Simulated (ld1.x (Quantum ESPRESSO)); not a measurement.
# Germanium: generating and testing an ultrasoft potential

Task: generate the file, and judge it by its errors in other configurations, its logarithmic derivatives, its ghosts and its cutoff.

Program: ld1.x (Quantum ESPRESSO) 7.5. Reference atom: PBE, scalar-relativistic, spherical and spin-unpolarised. All values are calculated.

### 1 The design

Typed settings, in words:

| Item | Value |
| --- | --- |
| element | germanium (Ge, Z = 32) |
| type | ultrasoft |
| frozen core | [Ar] 3d10 |
| valence charge | 4 |
| reference configuration | 4s2 4p1 (charge +1) |
| partial waves | 4s (bound): rcut 1.60, rcutus 1.95 bohr; 4s channel at 0.4 Ry: rcut 1.60, rcutus 1.95 bohr; 4p (bound): rcut 1.85, rcutus 2.20 bohr; 4p channel at 3.1 Ry: rcut 1.85, rcutus 2.20 bohr; 4d channel at 0.45 Ry: rcut 1.65, rcutus 1.95 bohr; 4d channel at 1.8 Ry: rcut 1.65, rcutus 1.95 bohr |
| local potential | all-electron potential smoothed inside 1.75 bohr (lloc = -1) |
| core correction | a·sin(br)/r model core inside 1.20 bohr |
| augmentation charge | built from norm-conserving waves at rcut, not smoothed further |

The nodes and maxima of the atom's own shells, from an earlier all-electron run, set the scale for the radii.

All-electron outer shells of the reference configuration (PBE, scalar-relativistic, ld1.x):

| shell | level (eV) | outermost node (bohr) | outermost maximum (bohr) |
| --- | --- | --- | --- |
| 3d | -38.32 | – | 0.50 |
| 4s | -19.86 | 0.77 | 1.71 |
| 4p | -11.24 | 0.82 | 2.08 |
| 4d | -3.01 | 1.05 | 4.30 |

### 2 Generation

Ge.in

```
 &input
   title='Ge', zed=32., rel=1, dft='PBE', iswitch=3,
   config='[Ar] 3d10 4s2 4p1 4d-2',
   nld=3, rlderiv=2.40, eminld=-3.0, emaxld=5.0, deld=0.02
 /
 &inputp
   pseudotype=3, tm=.true., lloc=-1, rcloc=1.75,
   nlcc=.true., rcore=1.20,
   file_pseudopw='Ge.UPF', file_wfcaegen='ae.wfc', file_wfcncgen='nc.wfc', file_beta='beta', file_chi='chi', file_wfcusgen='us.wfc'
 /
6
4S  1  0   2.00   0.00  1.60  1.95  0.0
4S  1  0   0.00   0.40  1.60  1.95  0.0
4P  2  1   1.00   0.00  1.85  2.20  0.0
4P  2  1   0.00   3.10  1.85  2.20  0.0
4D  3  2  -2.00   0.45  1.65  1.95  0.0
4D  3  2  -2.00   1.80  1.65  1.95  0.0
 &test
   configts(1)='4s2 4p1'
 /
```

Run with:

```console
$ ld1.x < Ge.in > Ge.out
```

Output in Ge.out (without the banner and most projector matrices):

```text
     Program LD1 v.7.5
     --------------------------- All-electron run ----------------------------

     Ge
     scalar relativistic calculation

     atomic number is 32.00
     dft =PBE   lsd =0 sic =0 latt =0  beta=0.20 tr2=1.0E-14
     Exchange-correlation= PBE
                           (   1   4   3   4   0   0   0)
     mesh =1207 r(mesh) = 100.41023 a.u. xmin = -7.00 dx = 0.01250
     1 Ry =  13.60569312 eV, c = 137.03599908

     n l     nl                  e(Ry)          e(Ha)          e(eV)
     1 0     1S 1( 2.00)      -806.3012      -403.1506    -10970.2868
     2 0     2S 1( 2.00)      -101.4893       -50.7447     -1380.8324
     2 1     2P 1( 6.00)       -88.7687       -44.3843     -1207.7591
     3 0     3S 1( 2.00)       -13.0472        -6.5236      -177.5166
     3 1     3P 1( 6.00)        -9.1614        -4.5807      -124.6470
     3 2     3D 1(10.00)        -2.8164        -1.4082       -38.3186
     4 0     4S 1( 2.00)        -1.4596        -0.7298       -19.8584
     4 1     4P 1( 1.00)        -0.8263        -0.4131       -11.2421

     final scf error:  4.8E-15 reached in  33 iterations

     Etot =   -4197.122869 Ry,   -2098.561434 Ha,  -57104.765750 eV

     Ekin =    4273.191126 Ry,    2136.595563 Ha,   58139.727116 eV
     Encl =  -10095.359823 Ry,   -5047.679912 Ha, -137354.367721 eV
     Eh   =    1783.603090 Ry,     891.801545 Ha,   24267.156293 eV
     Exc  =    -158.557261 Ry,     -79.278631 Ha,   -2157.281438 eV

     normalization and overlap integrals

     s(1S/1S) =  1.000000  <r> =   0.0470  <r2> =    0.0030  r(max) =   0.0309
     s(2S/2S) =  1.000000  <r> =   0.2100  <r2> =    0.0520  r(max) =   0.1754
     s(2P/2P) =  1.000000  <r> =   0.1837  <r2> =    0.0414  r(max) =   0.1418
     s(3S/3S) =  1.000000  <r> =   0.6242  <r2> =    0.4495  r(max) =   0.5402
     s(3P/3P) =  1.000000  <r> =   0.6470  <r2> =    0.4929  r(max) =   0.5402
     s(3D/3D) =  1.000000  <r> =   0.7349  <r2> =    0.6921  r(max) =   0.5012
     s(4S/4S) =  1.000000  <r> =   2.0298  <r2> =    4.7228  r(max) =   1.7062
     s(4P/4P) =  1.000000  <r> =   2.5549  <r2> =    7.5850  r(max) =   2.0839

     ------------------------ End of All-electron run ------------------------

     --------------------- Generating US pseudopotential ---------------------

      Generating local potential from pseudized AE potential:
      Matching radius rcloc =   1.7500

      Local pseudo, rcloc= 1.749 Estimated cut-off energy=     7.68 Ry

      Computing core charge for nlcc:

       r > 1.20 : true rho core
       r < 1.20 : rho core = a sin(br)/r    a=   8.09  b=   2.20

      Integrated core pseudo-charge :   6.07

      Wfc   4S  rcut= 1.583  Using Troullier-Martins method
      Wfc-us  4S rcutus= 1.933  Estimated cut-off energy=    12.38 Ry

      Wfc   4S  rcut= 1.583  Using Troullier-Martins method
      Wfc-us  4S rcutus= 1.933  Estimated cut-off energy=    16.76 Ry

      Wfc   4P  rcut= 1.839  Using Troullier-Martins method
      Wfc-us  4P rcutus= 2.191  Estimated cut-off energy=    15.73 Ry

      Wfc   4P  rcut= 1.839  Using Troullier-Martins method
      Wfc-us  4P rcutus= 2.191  Estimated cut-off energy=    29.90 Ry

      Wfc   4D  rcut= 1.664  Using Troullier-Martins method
      Wfc-us  4D rcutus= 1.933  Estimated cut-off energy=    28.17 Ry

      Wfc   4D  rcut= 1.664  Using Troullier-Martins method
      Wfc-us  4D rcutus= 1.933  Estimated cut-off energy=    30.02 Ry

     ------------------- End of pseudopotential generation -------------------

     [... the all-electron block is printed once more ...]


     Computing logarithmic derivative in   2.40616
     Computing logarithmic derivative in   2.40616
     Computing the partial wave expansion
     R is outside the sphere for l=    0 j= 0.00
     R is outside the sphere for l=    0 j= 0.00
     R is outside the sphere for l=    1 j= 0.00
     R is outside the sphere for l=    1 j= 0.00
     R is outside the sphere for l=    2 j= 0.00
     R is outside the sphere for l=    2 j= 0.00

     ---------------------- Testing the pseudopotential ----------------------

     Ge
     scalar relativistic calculation

     atomic number is 32.00   valence charge is  4.00
     dft =PBE   lsd =0 sic =0 latt =0  beta=0.20 tr2=1.0E-14
     mesh =1207 r(mesh) = 100.41023 xmin = -7.00 dx = 0.01250

     n l     nl             e AE (Ry)        e PS (Ry)    De AE-PS (Ry)
     1 0     4S   1( 2.00)       -1.45956       -1.45957        0.00000
     2 1     4P   1( 1.00)       -0.82628       -0.82628        0.00000

     eps = 3.2E-16  iter =  3

     Etot =   -4197.122869 Ry,   -2098.561434 Ha,  -57104.765750 eV
     Etotps =   -15.295800 Ry,      -7.647900 Ha,    -208.109965 eV

     Ekin =       2.316566 Ry,       1.158283 Ha,      31.518484 eV
     Encl =     -12.411841 Ry,      -6.205921 Ha,    -168.871704 eV
     Ehrt =       3.685743 Ry,       1.842872 Ha,      50.147091 eV
     Ecxc =     -10.226151 Ry,      -5.113076 Ha,    -139.133873 eV
     (Ecc =      -8.149720 Ry,      -4.074860 Ha,    -110.882585 eV)
     Epseu=       1.339883 Ry,       0.669942 Ha,      18.230037 eV

     ---------------------- End of pseudopotential test ----------------------
```

It took 2.3 s on 1 thread of Neoverse-V1, shared host. This counts the later configuration tests of the new file too.

All-electron and pseudo partial waves u(r) = r·R(r), from the program's wave files:

| r (bohr) | 4p AE | 4p PS | 4s AE | 4s PS |
| --- | --- | --- | --- | --- |
| 0.110 | 0.1690 | 0.0067 | 0.1890 | 0.0839 |
| 0.220 | 0.0098 | 0.0263 | 0.0863 | 0.1667 |
| 0.330 | -0.1921 | 0.0580 | -0.2177 | 0.2475 |
| 0.440 | -0.2787 | 0.1001 | -0.3583 | 0.3254 |
| 0.550 | -0.2570 | 0.1505 | -0.3204 | 0.3993 |
| 0.660 | -0.1703 | 0.2070 | -0.1777 | 0.4686 |
| 0.770 | -0.0541 | 0.2669 | 0.0052 | 0.5323 |
| 0.880 | 0.0692 | 0.3279 | 0.1890 | 0.5899 |
| 0.990 | 0.1872 | 0.3876 | 0.3533 | 0.6408 |
| 1.100 | 0.2937 | 0.4440 | 0.4901 | 0.6846 |
| 1.210 | 0.3861 | 0.4955 | 0.5973 | 0.7208 |
| 1.320 | 0.4639 | 0.5409 | 0.6766 | 0.7491 |
| 1.430 | 0.5276 | 0.5797 | 0.7310 | 0.7695 |
| 1.540 | 0.5782 | 0.6115 | 0.7642 | 0.7818 |
| 1.650 | 0.6168 | 0.6365 | 0.7796 | 0.7859 |
| 1.760 | 0.6447 | 0.6551 | 0.7805 | 0.7819 |
| 1.870 | 0.6632 | 0.6676 | 0.7699 | 0.7699 |
| 1.980 | 0.6733 | 0.6747 | 0.7502 | 0.7502 |
| 2.090 | 0.6763 | 0.6765 | 0.7235 | 0.7235 |
| 2.200 | 0.6732 | 0.6732 | 0.6918 | 0.6918 |
| 2.310 | 0.6649 | 0.6649 | 0.6567 | 0.6567 |
| 2.420 | 0.6524 | 0.6524 | 0.6194 | 0.6194 |
| 2.530 | 0.6364 | 0.6364 | 0.5810 | 0.5810 |
| 2.640 | 0.6177 | 0.6177 | 0.5424 | 0.5424 |
| 2.750 | 0.5969 | 0.5969 | 0.5042 | 0.5042 |
| 2.860 | 0.5746 | 0.5746 | 0.4669 | 0.4669 |

[end of part 1 of 2]
